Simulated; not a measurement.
**FeNi: one candidate structure**

Where does FeNi go from the start given, litharge type (P4/nmm, No. 129)?

Computed with an electronic-structure code (DFT PBE, scalar-relativistic, plane waves, PAW, unless a step's input says otherwise).

1 further run of the same task is left out (it didn't finish).

## 1. The structure to begin with

The structure is tetragonal, space group P4/nmm (No. 129). The conventional cell has a = 3.303 Å, b = 3.303 Å, c = 4.174 Å, α = 90.00°, β = 90.00°, γ = 90.00°. Around Fe (site symmetry 4mm) lie 4 Ni at 1.92 Å. Around Ni (site symmetry -4m2) lie 4 Fe at 1.92 Å.

Coordinates:

```
Fe Ni
1.0
     3.30303    0.00000    0.00000
     0.00000    3.30303    0.00000
     0.00000    0.00000    4.17367
Fe Ni
2 2
Direct
  0.00000 0.50000 0.23510
  0.50000 0.00000 0.76490
  0.00000 0.00000 0.00000
  0.50000 0.50000 0.00000
```

## 2. Quick check of gap, pressure and forces

Input file input.yaml:

```yaml
crystal:
  lattice:
    - [3.3030302271, 0.0, 0.0]
    - [0.0, 3.3030302271, 0.0]
    - [0.0, 0.0, 4.1736659119]
  atoms:
    - { symbol: Fe, position: [0.0, 0.5, 0.2351], spin: 4.0 }
    - { symbol: Fe, position: [0.5, 0.0, 0.7649], spin: 4.0 }
    - { symbol: Ni, position: [0.0, 0.0, 0.0], spin: 2.0 }
    - { symbol: Ni, position: [0.5, 0.5, 0.0], spin: 2.0 }
basis:
  ecutwfc: 420
kpoints:
  mp_grid: { grid: [6, 6, 4] }
hamiltonian:
  xc: pbe
scf:
  occupations: { method: gaussian, width: 0.1 }
  lower_state_search: "off"
output:
  forces: true
  stress: true
  eigenvalues: true
  populations: true
magnetization:
  spin_polarized: true
```

Started as:

```bash
$ dft run input.yaml --threads 1 --pin off --max-ram 2560MiB --backend cpu --events-out ev --progress --plain --runs-dir out
```

What it wrote, shortened:

```text
Warning: RAYON_NUM_THREADS=1 ignored (pool sized by the plan → 1); use --threads N
[...]
Pseudopotentials: kind: paw
Pseudopotential: Fe, paw, valence charge 16, recommended cutoff 420 eV (normal), Fe.paw
Pseudopotential: Ni, paw, valence charge 18, recommended cutoff 420 eV (normal), Ni.paw
Functional definition: PBE
[...]
Crystal: 4 atoms, lattice volume = 45.535 Å³
Basis set: ecut = 420 eV, 877 PW (Γ), exchange–correlation on 48×48×60 points (8 copies of the dense FFT grid, shifted against one another)
Bands: 48, of which v1, the nominal top of the filled ones, is band 34 counted from 1 (33 counted from 0)
Symmetry: 16 space group operations
Space group: P4/nmm (ITA 129), of the structure as read, at distance tolerance 3.6e-5 Å
Magnetic group: BNS 129.411 (UNI 1071), of the structure as read, at distance tolerance 3.6e-5 Å
k-points: 30 of 144
[...]
Starting moments: Σ|m| = 12 μB on 4 of 4 sites
[...]
SCF iter   1: F=—  HF=-20629.995520 eV  |F-HF|=—  |Δ(HF+E_count)|=         —  Δρ=1.76e-1 (↑8.80e-2 ↓1.76e-1)  dr2=1.16e1  dr2_m=6.43e0  M=7.326 μB ∫|m|=7.445 μB  β_m=0.30  ethr=3.10e-3  ⟨swp⟩=7.2  Hψ=11419  notcnv=0  defer=10
[...]
spin=Collinear: Kerker preconditioning applied to the charge; magnetization (m = ρ↑ − ρ↓) channel mixes plain (no charge-response kernel on spin).
[...]
spin-set hold released at iteration 2 (the charge has settled, or the pull on large starting moments outlasts its swing): the magnetisation degrees of freedom join the quasi-Newton model from the next iteration; the mixer history was flushed
[...]
SCF iter  15: F=-20628.804288 eV  HF=-20628.804288 eV  |F-HF|=3.18e-8  |Δ(HF+E_count)|=   7.05e-8  Δρ=7.44e-6 (↑2.50e-6 ↓7.44e-6)  dr2=3.25e-8  dr2_m=2.86e-9  M=6.160 μB ∫|m|=6.381 μB  ethr=1.47e-10  ⟨swp⟩=9.6  Hψ=13910  notcnv=0
[...]
SCF converged after 15 iterations
Magnetization: 6.1605 μB (37.0802 up, 30.9198 down)
Absolute magnetization: 6.3832 μB (∫|ρ↑−ρ↓|, with the PAW one-centre terms)
Spin contamination: 0.0777 ħ² per cell (⟨S²⟩ above its minimum at these occupations)
Per-site moments (μB) at R_I (Å): [(2.0856232021038865, 0.7924201484894224), (2.0856232021038856, 0.7924201484894224), (0.8046189058202998, 0.7924201484894224), (0.8046189058202999, 0.7924201484894224)]
Free energy (F): -20628.804288 eV
[...]
E sigma→0 (E₀):  -20628.792412 eV
Entropy (-TS):   -0.023753 eV (-5.938 meV/atom)
Fermi energy:    18.411866 eV
[...]
--- Forces (eV/Å), atoms counted from 1 ---
  atom   1  Fe    -0.00000000     0.00000000    14.50132881
  atom   2  Fe     0.00000000     0.00000000   -14.50132881
  atom   3  Ni     0.00000000     0.00000000     0.00000000
  atom   4  Ni     0.00000000     0.00000000     0.00000000
[...]
--- Stress (GPa, compression-positive) ---
      142.707389       0.000000       0.000000
        0.000000     142.707389       0.000000
        0.000000       0.000000      83.622524
  P = ⅓ Tr σ = 123.0124 GPa (1230.124 kbar)
--- Band table (eV; the first three rows and the last of 60) ---
[...]
--- Löwdin populations: 4 sites ---
  site symbol       q [e]    m [muB]
     0     Fe     15.8882     2.3375
     1     Fe     15.8882     2.3375
     2     Ni     17.7332     0.7936
     3     Ni     17.7332     0.7936
  spilling = 0.011135 (of n_electrons = 68.000000)
```

Wall time 23 s (1 thread of Intel Xeon Platinum 8259CL at 2.50GHz (Skylake/Cascade Lake), shared host); peak memory 0.46 GiB.

Site by site:

```tsv
atom	moment in the atom's sphere (μB)	Löwdin electrons
Fe1	2.09	15.89
Fe2	2.09	15.89
Ni3	0.80	17.73
Ni4	0.80	17.73
```

The Löwdin counts miss 0.76 of the 68 electrons, which the atomic orbitals do not span, so they are no charges.

The probe gives pressure 123.0 GPa, largest force 14.50 eV/Å, gap on this mesh none (metal). With stress or forces this large, a rough relaxation on a coarse mesh goes ahead of the careful one.

## 3. A loose first relaxation

Input file input.yaml:

```yaml
crystal:
  lattice:
    - [3.3030302271, 0.0, 0.0]
    - [0.0, 3.3030302271, 0.0]
    - [0.0, 0.0, 4.1736659119]
  atoms:
    - { symbol: Fe, position: [0.0, 0.5, 0.2351], spin: 2.29 }
    - { symbol: Fe, position: [0.5, 0.0, 0.7649], spin: 2.29 }
    - { symbol: Ni, position: [0.0, 0.0, 0.0], spin: 0.89 }
    - { symbol: Ni, position: [0.5, 0.5, 0.0], spin: 0.89 }
basis:
  ecutwfc: 420
kpoints:
  mp_grid: { grid: [6, 6, 4] }
hamiltonian:
  xc: pbe
scf:
  occupations: { method: gaussian, width: 0.1 }
  lower_state_search: "off"
output:
  forces: true
  stress: true
  eigenvalues: true
  populations: true
magnetization:
  spin_polarized: true
relax:
  adjacent_minimum: "off"
  f_tol: 0.04
  max_steps: 70
  cell: { stress_tol: 0.4 }
```

Started as:

```bash
$ dft run input.yaml --threads 1 --pin off --max-ram 2560MiB --backend cpu --events-out ev --progress --plain --runs-dir out
```

What it wrote:

```text
Warning: RAYON_NUM_THREADS=1 ignored (pool sized by the plan → 1); use --threads N
Engine: dft, x86_64-unknown-linux-gnu
[... 4 set-up lines as earlier in the session ...]
  parameter kappa = 0.804
  parameter beta = 0.06672455060314922
  exchange = pbe_x(kappa = kappa, mu = beta*pi^2/3)
  correlation = pbe_c(beta = beta)
Crystal: 4 atoms, lattice volume = 45.535 Å³
Basis set: ecut = 420 eV, 877 PW (Γ), exchange–correlation on 48×48×60 points (8 copies of the dense FFT grid, shifted against one another)
Bands: 45, of which v1, the nominal top of the filled ones, is band 34 counted from 1 (33 counted from 0)
[... 2 set-up lines as earlier in the session ...]
Magnetic group: BNS 129.411 (UNI 1071), of the structure as read, at distance tolerance 3.6e-5 Å
k-points: 30 of 144
Non-local potential: Fe, projectors of the file, l = 0: 3, l = 1: 2, l = 2: 3, l = 3: 1
Non-local potential: Ni, projectors of the file, l = 0: 3, l = 1: 2, l = 2: 3, l = 3: 1
PAW form: soft (Blöchl's): semilocal exchange-correlation on the pseudo side does not see the compensation charge
PAW one-centre angular grid: Fe, 590 points (default); XC on 64 Gauss nodes
PAW one-centre angular grid: Ni, 590 points (default); XC on 64 Gauss nodes
Initial density: superposition of atomic densities (chi_scale 0.1, normalization cell)
Starting moments: Σ|m| = 6.36 μB on 4 of 4 sites
Initial wavefunctions: pseudopotential atomic-orbital guess
Functional: x = pbe(κ = 0.804, μ = 0.2195149727645171), c = pbe(β = 0.06672455060314922)
SCF iter   1: F=—  HF=-20631.053780 eV  |F-HF|=—  |Δ(HF+E_count)|=         —  Δρ=7.00e-2 (↑6.06e-2 ↓7.00e-2)  dr2=1.09e1  dr2_m=3.56e-1  M=6.136 μB ∫|m|=6.170 μB  β_m=0.30  ethr=3.10e-3  ⟨swp⟩=6.3  Hψ=10177  notcnv=0  defer=4
preconditioner: auto → Kerker (q_TF=auto, 2.917 Å⁻¹)  [metal: Δε(μ)=0.018 eV  Ē_g=9.959 eV  σ=0.100 eV  W_gap=0.10  n_scr=18 (ndim 8)  ℏωp=33.0 eV  f_vac=0.000  D(μ)=3.46/eV (n_scr^D=36)]
spin=Collinear: Kerker preconditioning applied to the charge; magnetization (m = ρ↑ − ρ↓) channel mixes plain (no charge-response kernel on spin).
SCF iter   2: F=—  HF=-20630.062443 eV  |F-HF|=—  |Δ(HF+E_count)|=   9.91e-1  Δρ=3.86e-2 (↑3.29e-2 ↓3.86e-2)  dr2=4.41e0  dr2_m=8.02e-2  M=5.991 μB ∫|m|=6.047 μB  β_m=1.00  ethr=3.10e-3  ⟨swp⟩=2.8  Hψ=4693  notcnv=0  defer=199
SCF iter   3: F=—  HF=-20629.567952 eV  |F-HF|=—  |Δ(HF+E_count)|=   4.94e-1  Δρ=4.98e-2 (↑2.63e-2 ↓4.98e-2)  dr2=4.31e0  dr2_m=1.16e-1  M=6.060 μB ∫|m|=6.209 μB  β_m=0.30  ethr=3.10e-3  ⟨swp⟩=2.9  Hψ=3829  notcnv=0  defer=200
SCF iter   4: F=—  HF=-20628.870330 eV  |F-HF|=—  |Δ(HF+E_count)|=   6.98e-1  Δρ=1.60e-2 (↑1.23e-2 ↓1.60e-2)  dr2=4.21e-1  dr2_m=6.79e-3  M=5.952 μB ∫|m|=6.110 μB  β_m=1.00  ethr=3.10e-3  ⟨swp⟩=2.3  Hψ=3619  notcnv=0  defer=205
SCF iter   5: F=—  HF=-20628.740973 eV  |F-HF|=—  |Δ(HF+E_count)|=   1.29e-1  Δρ=1.13e-2 (↑7.39e-3 ↓1.13e-2)  dr2=7.94e-2  dr2_m=6.93e-3  M=5.995 μB ∫|m|=6.181 μB  β_m=1.00  ethr=6.20e-4  ⟨swp⟩=2.9  Hψ=4188  notcnv=0  defer=205
SCF iter   6: F=—  HF=-20628.768134 eV  |F-HF|=—  |Δ(HF+E_count)|=   2.72e-2  Δρ=6.61e-3 (↑6.17e-3 ↓6.61e-3)  dr2=4.24e-2  dr2_m=6.83e-4  M=6.010 μB ∫|m|=6.206 μB  β_m=1.00  ethr=1.17e-4  ⟨swp⟩=1.4  Hψ=3143  notcnv=0  defer=204
SCF iter   7: F=—  HF=-20628.789196 eV  |F-HF|=—  |Δ(HF+E_count)|=   2.11e-2  Δρ=4.32e-3 (↑2.10e-3 ↓4.32e-3)  dr2=7.85e-3  dr2_m=1.31e-3  M=6.040 μB ∫|m|=6.242 μB  β_m=0.30  ethr=6.24e-5  ⟨swp⟩=2.0  Hψ=4892  notcnv=0  defer=204
SCF iter   8: F=—  HF=-20628.794426 eV  |F-HF|=—  |Δ(HF+E_count)|=   5.23e-3  Δρ=2.28e-3 (↑1.73e-3 ↓2.28e-3)  dr2=1.05e-3  dr2_m=1.03e-3  M=6.055 μB ∫|m|=6.259 μB  β_m=1.00  ethr=1.15e-5  ⟨swp⟩=2.4  Hψ=3982  notcnv=0  defer=204
SCF iter   9: F=—  HF=-20628.798527 eV  |F-HF|=—  |Δ(HF+E_count)|=   4.10e-3  Δρ=2.01e-3 (↑1.55e-3 ↓2.01e-3)  dr2=2.77e-3  dr2_m=4.16e-4  M=6.077 μB ∫|m|=6.285 μB  β_m=1.00  ethr=1.54e-6  ⟨swp⟩=2.0  Hψ=4557  notcnv=0  defer=204
SCF iter  10: F=—  HF=-20628.800671 eV  |F-HF|=—  |Δ(HF+E_count)|=   2.14e-3  Δρ=1.15e-3 (↑1.15e-3 ↓5.03e-4)  dr2=2.91e-4  dr2_m=2.11e-4  M=6.091 μB ∫|m|=6.301 μB  β_m=1.00  ethr=1.54e-6  ⟨swp⟩=2.3  Hψ=3984  notcnv=0  defer=204
SCF iter  11: F=—  HF=-20628.801898 eV  |F-HF|=—  |Δ(HF+E_count)|=   1.23e-3  Δρ=6.72e-4 (↑4.54e-4 ↓6.72e-4)  dr2=9.65e-5  dr2_m=1.02e-4  M=6.100 μB ∫|m|=6.311 μB  β_m=0.30  ethr=4.27e-7  ⟨swp⟩=2.0  Hψ=3606  notcnv=0  defer=204
Mixer restart at iter 11: flushing history
spin-set hold released at iteration 11 (site moments contracting): the magnetisation degrees of freedom join the quasi-Newton model from the next iteration; the mixer history was flushed
SCF iter  12: F=—  HF=-20628.802949 eV  |F-HF|=—  |Δ(HF+E_count)|=   1.05e-3  Δρ=7.14e-4 (↑7.14e-4 ↓6.20e-4)  dr2=1.16e-5  dr2_m=1.80e-4  M=6.108 μB ∫|m|=6.321 μB  β_m=0.65  ethr=1.42e-7  ⟨swp⟩=2.0  Hψ=4483  notcnv=0  defer=204
SCF iter  13: F=—  HF=-20628.804659 eV  |F-HF|=—  |Δ(HF+E_count)|=   1.71e-3  Δρ=3.13e-3 (↑1.31e-3 ↓3.13e-3)  dr2=5.73e-3  dr2_m=6.18e-4  M=6.131 μB ∫|m|=6.347 μB  β_m=0.24  ethr=1.71e-8  ⟨swp⟩=3.2  Hψ=6572  notcnv=0  defer=204  recentre
SCF iter  14: F=—  HF=-20628.803979 eV  |F-HF|=—  |Δ(HF+E_count)|=   6.80e-4  Δρ=7.32e-4 (↑7.16e-4 ↓7.32e-4)  dr2=8.26e-5  dr2_m=1.92e-4  M=6.128 μB ∫|m|=6.343 μB  β_m=0.49  ethr=1.71e-8  ⟨swp⟩=3.1  Hψ=5848  notcnv=0  defer=204
SCF iter  15: F=—  HF=-20628.804288 eV  |F-HF|=—  |Δ(HF+E_count)|=   3.09e-4  Δρ=3.73e-4 (↑1.76e-4 ↓3.73e-4)  dr2=5.71e-5  dr2_m=1.75e-5  M=6.158 μB ∫|m|=6.378 μB  β_m=0.54  ethr=1.71e-8  ⟨swp⟩=3.0  Hψ=5333  notcnv=0  defer=204
SCF iter  16: F=—  HF=-20628.804289 eV  |F-HF|=—  |Δ(HF+E_count)|=   1.27e-6  Δρ=2.31e-4 (↑2.29e-5 ↓2.31e-4)  dr2=2.11e-5  dr2_m=5.77e-6  M=6.159 μB ∫|m|=6.380 μB  β_m=0.67  ethr=1.71e-8  ⟨swp⟩=2.5  Hψ=4198  notcnv=0  defer=204
SCF iter  17: F=—  HF=-20628.804289 eV  |F-HF|=—  |Δ(HF+E_count)|=   3.42e-7  Δρ=9.74e-5 (↑6.70e-5 ↓9.74e-5)  dr2=5.04e-6  dr2_m=1.18e-6  M=6.160 μB ∫|m|=6.380 μB  β_m=0.68  ethr=1.71e-8  ⟨swp⟩=2.2  Hψ=3226  notcnv=0  defer=204
SCF iter  18: F=—  HF=-20628.804289 eV  |F-HF|=—  |Δ(HF+E_count)|=   3.61e-7  Δρ=3.64e-5 (↑1.92e-5 ↓3.64e-5)  dr2=9.72e-7  dr2_m=3.71e-8  M=6.160 μB ∫|m|=6.381 μB  β_m=0.84  ethr=7.41e-9  ⟨swp⟩=2.0  Hψ=3549  notcnv=0  defer=204
SCF iter  19: F=-20628.804288 eV  HF=-20628.804288 eV  |F-HF|=1.40e-8  |Δ(HF+E_count)|=   3.97e-8  Δρ=4.63e-6 (↑4.18e-6 ↓4.63e-6)  dr2=1.57e-8  dr2_m=1.07e-9  M=6.160 μB ∫|m|=6.381 μB  ethr=1.47e-10  ⟨swp⟩=9.5  Hψ=12808  notcnv=0
SCF 1 converged in 19 iterations: F = -20628.804288 eV  dr2 = 1.57e-8
relax step   1: F+E_penalty+E_count = -20628.80428847 eV  Δ(F+E_penalty+E_count) = +0.000e0 eV  max|allowed force component| = 1.450e1 eV/Å  Δτ_max = 0.0000 Å  P = +123.012 GPa  Ω = 45.535 Å³  (19 SCF iters, dr2 threshold 1.00e-7 eV, accepted)
[... from here on, the SCF cycles and remarks between the steps are left out ...]
relax step   2: F+E_penalty+E_count = -20635.46375543 eV  Δ(F+E_penalty+E_count) = -6.659e0 eV  max|allowed force component| = 7.159e0 eV/Å  Δτ_max = 0.1947 Å  P = +44.124 GPa  Ω = 50.159 Å³  energy of the carried Pulay correction = -8.331e-3 eV  (14 SCF iters, dr2 threshold 4.00e-7 eV, accepted)
relax step   3: F+E_penalty+E_count = -20637.88108216 eV  Δ(F+E_penalty+E_count) = -2.417e0 eV  max|allowed force component| = 3.966e0 eV/Å  Δτ_max = 0.1948 Å  P = +12.516 GPa  Ω = 51.711 Å³  energy of the carried Pulay correction = -1.095e-2 eV  (14 SCF iters, dr2 threshold 4.00e-7 eV, accepted)
relax step   4: F+E_penalty+E_count = -20639.03554438 eV  Δ(F+E_penalty+E_count) = -1.154e0 eV  max|allowed force component| = 2.183e0 eV/Å  Δτ_max = 0.1947 Å  P = +0.147 GPa  Ω = 50.743 Å³  energy of the carried Pulay correction = -9.326e-3 eV  (13 SCF iters, dr2 threshold 4.00e-7 eV, accepted)
relax step   5: F+E_penalty+E_count = -20639.85347773 eV  Δ(F+E_penalty+E_count) = -8.179e-1 eV  max|allowed force component| = 1.635e0 eV/Å  Δτ_max = 0.1933 Å  P = -0.978 GPa  Ω = 47.754 Å³  energy of the carried Pulay correction = -4.102e-3 eV  (13 SCF iters, dr2 threshold 4.00e-7 eV, accepted)
relax step   6: F+E_penalty+E_count = -20640.40757063 eV  Δ(F+E_penalty+E_count) = -5.541e-1 eV  max|allowed force component| = 1.044e0 eV/Å  Δτ_max = 0.1614 Å  P = +2.421 GPa  Ω = 45.266 Å³  energy of the carried Pulay correction = +5.098e-4 eV  (11 SCF iters, dr2 threshold 4.00e-7 eV, accepted)
relax step   7: F+E_penalty+E_count = -20640.67854434 eV  Δ(F+E_penalty+E_count) = -2.710e-1 eV  max|allowed force component| = 2.415e-2 eV/Å  Δτ_max = 0.1633 Å  P = +1.425 GPa  Ω = 45.039 Å³  energy of the carried Pulay correction = +9.426e-4 eV  (11 SCF iters, dr2 threshold 4.00e-7 eV, accepted)
relax step   8: F+E_penalty+E_count = -20640.67985224 eV  Δ(F+E_penalty+E_count) = -1.308e-3 eV  max|allowed force component| = 4.824e-4 eV/Å  Δτ_max = 0.0035 Å  P = -0.583 GPa  Ω = 45.526 Å³  energy of the carried Pulay correction = +1.659e-5 eV  (8 SCF iters, dr2 threshold 4.00e-7 eV, accepted)
relax step   9: F+E_penalty+E_count = -20640.68038694 eV  Δ(F+E_penalty+E_count) = -5.347e-4 eV  max|allowed force component| = 7.000e-5 eV/Å  Δτ_max = 0.0001 Å  P = +0.040 GPa  Ω = 45.382 Å³  energy of the carried Pulay correction = +2.887e-4 eV  (7 SCF iters, dr2 threshold 4.00e-7 eV, accepted)
relax step  10: F+E_penalty+E_count = -20640.68934531 eV  Δ(F+E_penalty+E_count) = -8.958e-3 eV  max|allowed force component| = 6.931e-5 eV/Å  Δτ_max = 0.0000 Å  P = +0.446 GPa  Ω = 45.382 Å³  stress off target by 7.35e-1 GPa  SCF on the basis re-selected at this cell (its energy is not comparable with the rows above)  (10 SCF iters)
relax step  11: F+E_penalty+E_count = -20640.69000706 eV  Δ(F+E_penalty+E_count) = -6.618e-4 eV  max|allowed force component| = 1.051e-5 eV/Å  Δτ_max = 0.0000 Å  P = -0.007 GPa  Ω = 45.509 Å³  energy of the carried Pulay correction = -5.703e-5 eV  (7 SCF iters, dr2 threshold 4.00e-7 eV, accepted)
relax step  12: F+E_penalty+E_count = -20640.69005389 eV  Δ(F+E_penalty+E_count) = -4.683e-5 eV  max|allowed force component| = 1.046e-5 eV/Å  Δτ_max = 0.0000 Å  P = -0.006 GPa  Ω = 45.509 Å³  stress off target by 3.35e-2 GPa  SCF on the basis re-selected at this cell (its energy is not comparable with the rows above)  (5 SCF iters)
basis re-selected at this cell: Δ(F+E_penalty+E_count) = -4.683e-5 eV, ΔP = +0.000 GPa vs the last step (what re-selecting the basis moved, of the pressure what is left beyond the Pulay correction that the steps carried, after the strain that the cell walked since its last selection, with what the two solves' SCF thresholds leave and, on support functions, any second-order correction that the steps lacked; it is no measure of the basis error at this ecutwfc). This SCF's stress stands 3.35e-2 GPa from its target on what of the cell is left free (relax.cell.stress_tol is 4.00e-1 GPa) and its largest allowed force component is 1.05e-5 eV/Å (relax.f_tol is 4.00e-2 eV/Å): within both
SCF converged after 5 iterations
Magnetization: 6.7901 μB (37.3950 up, 30.6050 down)
Absolute magnetization: 7.3479 μB (∫|ρ↑−ρ↓|, with the PAW one-centre terms)
Spin contamination: 0.1537 ħ² per cell (⟨S²⟩ above its minimum at these occupations)
Per-site moments (μB) at R_I (Å): [(2.7359975400895786, 1.0413184075250996), (2.735997540089579, 1.0413184075250994), (0.7394201043206657, 1.0413184075250994), (0.739420104320666, 1.0413184075250994)]
Free energy (F): -20640.690054 eV
Harris-Foulkes:  -20640.690054 eV  (|F-HF|=7.79e-10)
Internal energy: -20640.675861 eV  (E = F + TS)
E sigma→0 (E₀):  -20640.682958 eV
Entropy (-TS):   -0.014193 eV (-3.548 meV/atom)
Fermi energy:    18.001522 eV
--- Per-component energies (eV) ---
  E_band       = -1022.953035
  E_kinetic    = 1261.118160
  E_local      = -11191.581576  (includes V_loc(G=0)·N_el)
  E_nonlocal   = 1709.818304
  E_hartree    = 4683.380922
  E_xc         = -404.550655
  E_vxc        = -521.172074  (∫ρ·V_xc dr)
  E_paw        = -5992.379010  (= ΣΔE_a)
  E_vpaw       = -1647.901628  (= ΣTr[D̂ρ^β])
  E_aug_tail   = 0.002325  (compensation charges beyond the density's cutoff)
  E_ewald      = -10706.484331
  E_smearing   = -0.014193  (= −TS)
  E_closure    = -0.000000  (closes the sum)
  Σ components = -20640.690054   (vs F -20640.690054, Δ=0.00e0)
--- Forces (eV/Å), atoms counted from 1 ---
  atom   1  Fe     0.00000000     0.00000000     0.00001046
  atom   2  Fe    -0.00000000     0.00000000    -0.00001046
  atom   3  Ni     0.00000000     0.00000000     0.00000000
  atom   4  Ni    -0.00000000     0.00000000    -0.00000000
  max |Σ_I F_I| component: 2.65e-23 eV/Å
--- Stress (GPa, compression-positive) ---
       -0.026431      -0.000000      -0.000000
       -0.000000      -0.026431      -0.000000
       -0.000000      -0.000000       0.033500
  P = ⅓ Tr σ = -0.0065 GPa (-0.065 kbar)
--- Band table (eV; the first three rows and the last of 60) ---
  k-point 0 ↑: bands = ["-85.7259", "-85.7077", "-70.5057", "-70.4581", "-46.1293", "-46.1293", "-46.1187", "-46.0994", "-46.0417", "-46.0417", "-36.6603", "-36.6204", "-36.5558", "-36.5558", "-36.3673", "-36.3673", "9.1462", "12.7714", "12.9280", "13.2380", "13.5798", "13.5798", "13.5810", "15.4403", "15.4403", "15.4478", "16.4176", "16.5460", "17.1677", "17.2296", "17.2942", "17.3146", "17.5391", "17.5391", "17.5401", "17.5401", "17.8153", "20.3338", "20.3543", "20.3543", "26.9238", "27.1263", "27.3162", "31.7990", "32.3089"]
[... 3 lines left out ...]
--- Relaxed structure (10 steps of the walk, 10 accepted, 2 SCFs on fresh bases) ---
  F+E_penalty+E_count = -20640.69005389 eV   max|allowed force component| = 1.046e-5 eV/Å   (the final SCF, on the basis selected at the relaxed cell)
  cell:  # Å, volume = 45.5085 Å³
    - [3.570618011554687, -7.793816293756386e-34, 0.0]
    - [-7.793816293756386e-34, 3.570618011554687, 0.0]
    - [0.0, 0.0, 3.5694893914565418]
  atoms:
    - { symbol: Fe, position: [6.286328245671323e-35, 0.5, 0.4999996226024392] }
    - { symbol: Fe, position: [0.5, 5.2386068713927814e-36, 0.500000377397561] }
    - { symbol: Ni, position: [-5.193053768163266e-35, -7.060731000572861e-36, 1.6625417679270837e-18] }
    - { symbol: Ni, position: [0.5, 0.5, 1.6625417679270837e-18] }
--- Löwdin populations: 4 sites ---
  site symbol       q [e]    m [muB]
     0     Fe     15.7601     2.7855
     1     Fe     15.7601     2.7855
     2     Ni     17.7783     0.7240
     3     Ni     17.7783     0.7240
  spilling = 0.013575 (of n_electrons = 68.000000)
```

Run time: 3 min. Hardware: 1 thread of Intel Xeon Platinum 8259CL at 2.50GHz (Skylake/Cascade Lake), shared host; peak memory 0.47 GiB.

Relaxation path:

```
step  E - E(step 1) (eV/cell)  largest force component (eV/Å)  pressure (GPa)  volume (Å³)
   1                   0.0000                         14.5013          123.01        45.53
   2                  -6.6595                          7.1589           44.12        50.16
   3                  -9.0768                          3.9658           12.52        51.71
   4                 -10.2313                          2.1826            0.15        50.74
   5                 -11.0492                          1.6352           -0.98        47.75
   6                 -11.6033                          1.0439            2.42        45.27
   7                 -11.8743                          0.0242            1.42        45.04
   8                 -11.8756                          0.0005           -0.58        45.53
   9                 -11.8761                          0.0001            0.04        45.38
  10                 -11.8851                          0.0001            0.45        45.38
  11                 -11.8857                          0.0000           -0.01        45.51
  12                 -11.8858                          0.0000           -0.01        45.51
```

Step 1 is the start. Steps 10, 12 each repeat the geometry before them on a plane-wave basis chosen anew, so the energy can jump there without any move.

|  | before | after | change |
| --- | --- | --- | --- |
| a (Å) | 3.303 | 3.571 | +8.1 % |
| b (Å) | 3.303 | 3.571 | +8.1 % |
| c (Å) | 4.174 | 3.569 | -14.5 % |
| volume (Å³/atom) | 11.38 | 11.38 | -0.1 % |
| shortest distance (Å) | 1.921 | 2.524 | +31.4 % |
| space group (0.01 Å) | P4/nmm | P4/mmm | changed |

Site by site:

```tsv
atom	moment in the atom's sphere (μB)	Löwdin electrons
Fe1	2.74	15.76
Fe2	2.74	15.76
Ni3	0.74	17.78
Ni4	0.74	17.78
```

The Löwdin counts miss 0.92 of the 68 electrons, which the atomic orbitals do not span, so they are no charges.

(Part 1 of 2 ends here.)
